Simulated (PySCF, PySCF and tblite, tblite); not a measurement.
# C5H4N2: a path driven as a shift of bonds, and NMR exchange, part 2 of 2

PySCF and tblite. Atoms count from 0. The steps go on from the part before.

## 10. Shieldings, saddle of leg 1: B3LYP/pcSseg-1

Job settings and geometry (Å):

```
{"job": {"kind": "nmr", "xc": "B3LYP", "basis": "pcSseg-1", "pop": false}, "charge": 0, "multiplicity": 1}
C     -0.693872    -1.420302     2.470752
C     -0.426247    -0.899428     1.409445
C     -0.100869    -0.269451     0.177081
C      0.884133     0.698039    -0.073666
C      0.729417     1.029843    -1.413605
N     -0.203296     0.248467    -1.982107
N     -0.736163    -0.583249    -0.973978
H     -0.932043    -1.888332     3.408230
H      1.607413     1.089502     0.638043
H      1.262404     1.771760    -2.007759
H     -1.390877     0.223151    -1.652437
```

What it wrote:

```text
coarse grid: 10040 points
cycle   1  E = -302.1391810340  dE =  1.299e+00  |g| = 4.163e-01  |ddm| = 3.413e+00
cycle   2  E = -302.1359667163  dE =  3.214e-03  |g| = 4.228e-01  |ddm| = 9.458e-01
cycle   3  E = -302.1763299129  dE = -4.036e-02  |g| = 1.623e-01  |ddm| = 5.086e-01
cycle   4  E = -302.1826278360  dE = -6.298e-03  |g| = 4.046e-02  |ddm| = 1.710e-01
cycle   5  E = -302.1829314560  dE = -3.036e-04  |g| = 1.725e-02  |ddm| = 3.847e-02
cycle   6  E = -302.1829861795  dE = -5.472e-05  |g| = 8.417e-03  |ddm| = 1.889e-02
cycle   7  E = -302.1830017764  dE = -1.560e-05  |g| = 2.246e-03  |ddm| = 7.683e-03
cycle   8  E = -302.1830029474  dE = -1.171e-06  |g| = 3.323e-04  |ddm| = 2.109e-03
final grid: 99512 points
cycle   9  E = -302.2385385627  dE = -2.749e-05  |g| = 3.662e-03  |ddm| = 3.720e-02
cycle  10  E = -302.2385381055  dE =  4.573e-07  |g| = 3.979e-03  |ddm| = 8.237e-03
cycle  11  E = -302.2385417542  dE = -3.649e-06  |g| = 1.204e-03  |ddm| = 4.238e-03
cycle  12  E = -302.2385420996  dE = -3.453e-07  |g| = 3.071e-04  |ddm| = 1.056e-03
cycle  13  E = -302.2385421173  dE = -1.776e-08  |g| = 1.557e-04  |ddm| = 2.914e-04
cycle  14  E = -302.2385421226  dE = -5.286e-09  |g| = 4.903e-05  |ddm| = 1.831e-04
cycle  15  E = -302.2385421231  dE = -4.935e-10  |g| = 1.602e-05  |ddm| = 5.752e-05
converged SCF energy = -302.2385421231

GIAO shielding tensors (ppm)
atom      isotropic    diamagn.    paramagn.     s11        s22        s33       span
  0 C       89.374     259.195    -169.821     22.878     43.122    202.121    179.243
  1 C      102.207     246.097    -143.890      3.591      5.076    297.955    294.364
  2 C       28.544     253.315    -224.771    -58.284     24.188    119.730    178.014
  3 C       42.842     253.264    -210.422    -49.506     34.155    143.878    193.384
  4 C       24.446     250.922    -226.476    -66.854     16.788    123.404    190.257
  5 N      -58.205     324.716    -382.922   -261.889    -94.452    181.726    443.615
  6 N      -67.191     321.056    -388.248   -276.366   -103.361    178.153    454.519
  7 H       28.014      32.453      -4.438     24.014     24.795     35.235     11.221
  8 H       23.951      30.848      -6.897     21.340     23.589     26.924      5.584
  9 H       23.296      29.020      -5.724     21.223     23.455     25.209      3.986
 10 H       17.962      24.612      -6.650      5.362     23.527     24.995     19.633
```

Run time: 10 s. Hardware: 1 thread of Arm Neoverse V1, shared host; peak memory 0.69 GiB.

Key values: HOMO -7.15 eV, LUMO -1.24 eV; dipole 2.34 D.

## 11. Shieldings, end: B3LYP/pcSseg-1

Job settings and geometry (Å):

```
{"job": {"kind": "nmr", "xc": "B3LYP", "basis": "pcSseg-1", "pop": false}, "charge": 0, "multiplicity": 1}
C     -0.916200    -0.048981     0.500295
C     -0.580657     0.567569    -0.489415
C     -0.200041     1.281568    -1.651143
C      0.859135     2.146708    -1.905976
C      0.684550     2.526106    -3.250491
N     -0.385700     1.950929    -3.787137
N     -0.899957     1.213128    -2.819318
H     -1.208301    -0.592350     1.380096
H      1.633817     2.445537    -1.205465
H      1.298268     3.197399    -3.849791
H     -1.736611     0.667425    -2.983873
```

What it wrote:

```text
coarse grid: 10040 points
cycle   1  E = -302.2176360669  dE =  1.330e+00  |g| = 4.408e-01  |ddm| = 3.413e+00
cycle   2  E = -302.1782240656  dE =  3.941e-02  |g| = 6.139e-01  |ddm| = 1.089e+00
cycle   3  E = -302.2614731769  dE = -8.325e-02  |g| = 1.602e-01  |ddm| = 6.086e-01
cycle   4  E = -302.2669396045  dE = -5.466e-03  |g| = 5.421e-02  |ddm| = 1.659e-01
cycle   5  E = -302.2674655389  dE = -5.259e-04  |g| = 2.947e-02  |ddm| = 5.437e-02
cycle   6  E = -302.2676746538  dE = -2.091e-04  |g| = 4.804e-03  |ddm| = 2.389e-02
cycle   7  E = -302.2676789694  dE = -4.316e-06  |g| = 2.414e-03  |ddm| = 4.832e-03
final grid: 99512 points
cycle   8  E = -302.3221504782  dE = -1.875e-05  |g| = 7.150e-03  |ddm| = 3.922e-02
cycle   9  E = -302.3221201390  dE =  3.034e-05  |g| = 1.372e-02  |ddm| = 1.632e-02
cycle  10  E = -302.3221615477  dE = -4.141e-05  |g| = 1.453e-03  |ddm| = 1.102e-02
cycle  11  E = -302.3221620809  dE = -5.332e-07  |g| = 3.466e-04  |ddm| = 1.594e-03
cycle  12  E = -302.3221621025  dE = -2.158e-08  |g| = 1.814e-04  |ddm| = 3.854e-04
cycle  13  E = -302.3221621096  dE = -7.144e-09  |g| = 6.966e-05  |ddm| = 1.563e-04
cycle  14  E = -302.3221621108  dE = -1.145e-09  |g| = 1.456e-05  |ddm| = 5.838e-05
cycle  15  E = -302.3221621108  dE = -4.934e-11  |g| = 2.611e-06  |ddm| = 1.301e-05
converged SCF energy = -302.3221621108

GIAO shielding tensors (ppm)
atom      isotropic    diamagn.    paramagn.     s11        s22        s33       span
  0 C       88.974     261.968    -172.994     18.947     49.049    198.926    179.979
  1 C      104.380     249.898    -145.518      6.023      7.986    299.131    293.109
  2 C       52.213     252.132    -199.919    -18.015     42.582    132.072    150.086
  3 C       61.319     251.140    -189.821    -19.879     53.874    149.964    169.843
  4 C       35.952     251.426    -215.473    -49.668     33.604    123.921    173.588
  5 N      -91.663     322.896    -414.559   -367.709    -88.829    181.548    549.257
  6 N       29.036     324.203    -295.166    -84.306     63.120    108.296    192.603
  7 H       27.959      33.932      -5.974     24.042     24.756     35.078     11.037
  8 H       24.855      31.380      -6.525     22.838     24.249     27.477      4.639
  9 H       23.972      26.275      -2.303     21.644     24.315     25.957      4.313
 10 H       22.195      33.748     -11.554     17.089     23.540     25.955      8.866
```

Run time: 11 s. Hardware: 1 thread of Arm Neoverse V1, shared host; peak memory 0.69 GiB.

In short: HOMO -6.75 eV, LUMO -0.97 eV; dipole 1.74 D.

## 12. The path in numbers

Job settings and geometry (Å):

```
{"job": {"smiles": "C#Cc1cc[nH]n1", "charge": 0, "mult": 1, "motion": "shift", "what": "1,2-shift in an azole", "atoms": [10, 5, 6], "drives": [{"terms": [["d", [10, 5], 1], ["d", [10, 6], -1]], "neg": true, "n": 14}], "study": "path", "level": {"kind": "nmr", "xc": "B3LYP", "basis": "pcSseg-1"}, "fields": [100, 360, 600], "first": 5, "seed": 237, "refine": {"xc": "PBE0", "basis": "def2-SVP"}, "kind": "path"}, "charge": 0, "multiplicity": 1}
C     -0.726258    -0.034328     0.763128
C     -0.564101     0.494683    -0.301935
C     -0.336690     1.136570    -1.534384
C      0.706930     2.044613    -1.833820
C      0.500842     2.386436    -3.145361
N     -0.594195     1.708709    -3.554000
N     -1.111283     0.951185    -2.596175
H     -0.879394    -0.502569     1.688937
H      1.478350     2.380751    -1.172661
H      1.038976     3.043465    -3.798511
H     -1.028638     1.726378    -4.463016
```

What it wrote:

```text
stationary points (kcal/mol above the start)
  n  kind          group   xTB      DFT    lowest mode
  0  minimum      Cs       0.00     0.00     143.4
  1  saddle       C1      45.91    51.29   -1598.5
  2  minimum      Cs      -1.87    -1.33     141.2

GFN2-xTB energies: T/K, barrier G, reaction G (kcal/mol), k forward, k back (1/s)
 150.00    41.81    -1.81   7.64e-49   1.75e-51
 200.00    41.80    -1.81   1.74e-33   1.81e-35
 250.00    41.80    -1.82   2.99e-24   7.71e-26
 298.15    41.80    -1.82   2.85e-18   1.32e-19
 350.00    41.80    -1.82   1.16e-13   8.45e-15
 400.00    41.80    -1.82   2.42e-10   2.44e-11
 500.00    41.81    -1.82   1.11e-05   1.77e-06

PBE0-D3(BJ)/def2-SVP energies: T/K, barrier G, reaction G (kcal/mol), k forward, k back (1/s)
 150.00    48.13    -1.31   4.67e-58   5.83e-60
 200.00    48.13    -1.31   2.14e-40   7.92e-42
 250.00    48.12    -1.31   8.87e-30   6.31e-31
 298.15    48.12    -1.32    6.6e-23   7.18e-24
 350.00    48.12    -1.32    1.3e-17   1.96e-18
 400.00    48.12    -1.32   8.49e-14   1.62e-14
 500.00    48.13    -1.32   1.91e-08   5.06e-09

B3LYP/pcSseg-1 + D3(BJ) energies: T/K, barrier G, reaction G (kcal/mol), k forward, k back (1/s)
 150.00    47.20    -1.27   1.08e-56   1.54e-58
 200.00    47.19    -1.27   2.25e-39   9.25e-41
 250.00    47.19    -1.27   5.84e-29   4.51e-30
 298.15    47.19    -1.27   3.21e-22   3.73e-23
 350.00    47.19    -1.28   5.01e-17      8e-18
 400.00    47.19    -1.28   2.76e-13   5.52e-14
 500.00    47.20    -1.28   4.89e-08   1.35e-08
```

Barriers by level (kcal/mol; entropies in cal/(mol K)). Zero-point and thermal terms come from xTB in every row. ΔG‡ leaves symmetry out; the rate counts equivalent paths (a factor of 2); effective ΔG‡, where given, is the barrier that would give that rate by Eyring's equation alone:

```
                  level    ΔE‡  with zero-point    ΔH‡  ΔS‡  ΔG‡ (298 K)  ΔE of reaction  k at 298 K (1/s)  effective ΔG‡
               GFN2-xTB  45.91            41.82  41.81  0.0        41.80           -1.87           2.8e-18          41.39
   PBE0-D3(BJ)/def2-SVP  52.23            48.14  48.14  0.0        48.12           -1.37           6.6e-23          47.71
B3LYP/pcSseg-1 + D3(BJ)  51.29            47.20  47.20  0.0        47.19           -1.33           3.2e-22          46.78
```

Sites that the driver pairs across this motion, and where their lines would merge (no couplings; faster rotations or exchange between molecules can average them sooner):

```
nucleus        sites: shielding (ppm)  proton frequency (MHz)  spread (Hz)  coalescence (K)  lines at 298 K
    15N     N5: 38.6; N5 (end): -91.7                     600         7927        above 800               –
    15N     N6: -95.4; N6 (end): 29.0                     600         7569        above 800               –
    13C      C4: 49.2; C4 (end): 36.0                     600         1998        above 800               –
    13C      C2: 40.1; C2 (end): 52.2                     600         1833        above 800               –
    13C      C0: 96.3; C0 (end): 89.0                     600         1107        above 800               –
    13C     C1: 99.6; C1 (end): 104.4                     600          727        above 800               –
     1H    H7: 28.47; H7 (end): 27.96                     600          305        above 800               –
     1H  H10: 22.47; H10 (end): 22.20                     600          165        above 800               –
```

Rows that set an atom against itself at the end compare its shielding in the two forms.

## 13. Summary of results

The summary covers parts 1 to 2.

| quantity | value |
| --- | --- |
| barrier (B3LYP/pcSseg-1 + D3(BJ)) | ΔE‡ 51.3, ΔG‡(298 K) 47.2 kcal/mol |
| barrier (GFN2-xTB) | ΔE‡ 45.9 kcal/mol |
| rate at 298 K | 3.2e-22 s⁻¹ |
| end of the path | -1.3 kcal/mol from the start |

What this shows: DFT puts the top 51.3 kcal/mol above the start (xTB: 45.9); the rate from the DFT barrier is 3.2e-22 s⁻¹ at 298 K. An error of 1.4 kcal/mol changes that rate tenfold. The moving atom is hydrogen and the barrier is narrow, so tunnelling, which is left out, should speed the exchange.
